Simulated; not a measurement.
# Ta3Ru: the cost of one run

Program: an electronic-structure code. Level of theory: DFT PBEsol, scalar-relativistic, plane waves, PAW. These are calculated values, not measurements.

1 further run of the same task is left out (set aside as unsound or not needed). Runs told in other sessions of the task aren't counted.

## 1. The system as given

It takes space group Fm-3m (No. 225, cubic). Conventional cell: a = 6.392 Å, b = 6.392 Å, c = 6.392 Å, α = 90.00°, β = 90.00°, γ = 90.00°. Ta (site symmetry -43m) has 4 Ta at 2.77 Å and 4 Ru at 2.77 Å in its first shell of neighbours. Ta (site symmetry m-3m) is surrounded by 8 Ta at 2.77 Å. Ru (site symmetry m-3m) is surrounded by 8 Ta at 2.77 Å.

Coordinates:

```cif
data_structure
_symmetry_space_group_name_H-M 'P 1'
_symmetry_Int_Tables_number 1
_cell_length_a 4.5200
_cell_length_b 4.5200
_cell_length_c 4.5200
_cell_angle_alpha 60.000
_cell_angle_beta 60.000
_cell_angle_gamma 60.000
_cell_volume 65.30
loop_
_atom_site_label
_atom_site_type_symbol
_atom_site_fract_x
_atom_site_fract_y
_atom_site_fract_z
_atom_site_occupancy
Ta1 Ta 0.25000 0.25000 0.25000 1
Ta2 Ta 0.75000 0.75000 0.75000 1
Ta3 Ta 0.50000 0.50000 0.50000 1
Ru1 Ru 0.00000 0.00000 0.00000 1
```

It goes back to an entry of the Materials Project, which need not be the stable form.

It is the result of an earlier relaxation at this level (volume 16.32 Å³/atom; gap on the mesh: none (metal)).

## 2. The reference cell

Reference values: F = -35236.8793 eV; pressure 0.12 GPa; largest force 0.000 eV/Å; gap on the mesh none (metal). It was computed beforehand with the settings of the runs below.

## 3. The scan: an energy map of one atom

Atom 4 (Ru) is moved by p along (0.000, 1.000, 0.000) and q along (0.000, 0.000, 1.000) (Å), all else fixed; its images in the other cells move with it. Points alike by symmetry are run once.

## 4. p = -0.300, q = -0.300

Input file input.yaml:

```yaml
crystal:
  lattice:
    - [0.0, 3.1961400295, 3.1961400295]
    - [3.1961400295, 0.0, 3.1961400295]
    - [3.1961400295, 3.1961400295, 0.0]
  atoms:
    - { symbol: Ta, position: [0.25, 0.25, 0.25] }
    - { symbol: Ta, position: [0.75, 0.75, 0.75] }
    - { symbol: Ta, position: [0.5, 0.5, 0.5] }
    - { symbol: Ru, position: [-0.0938632216, 0.0, 0.0] }
basis:
  ecutwfc: 420
kpoints:
  mp_grid: { grid: [14, 14, 14] }
hamiltonian:
  xc: pbesol
scf:
  occupations: { method: gaussian, width: 0.15 }
output:
  forces: true
  stress: true
  eigenvalues: true
  write_density: true
  write_potential: true
  elf: true
  volumetric_format: npy
```

The run is started by

```sh
> dft run input.yaml --threads 2 --pin off --max-ram 5120MiB --backend cpu --events-out ev --progress --plain --runs-dir out
```

Q: Estimate wall time and peak memory on 2 threads of Arm Neoverse V2, shared host.

About 42 s, with a peak of 0.85 GiB.
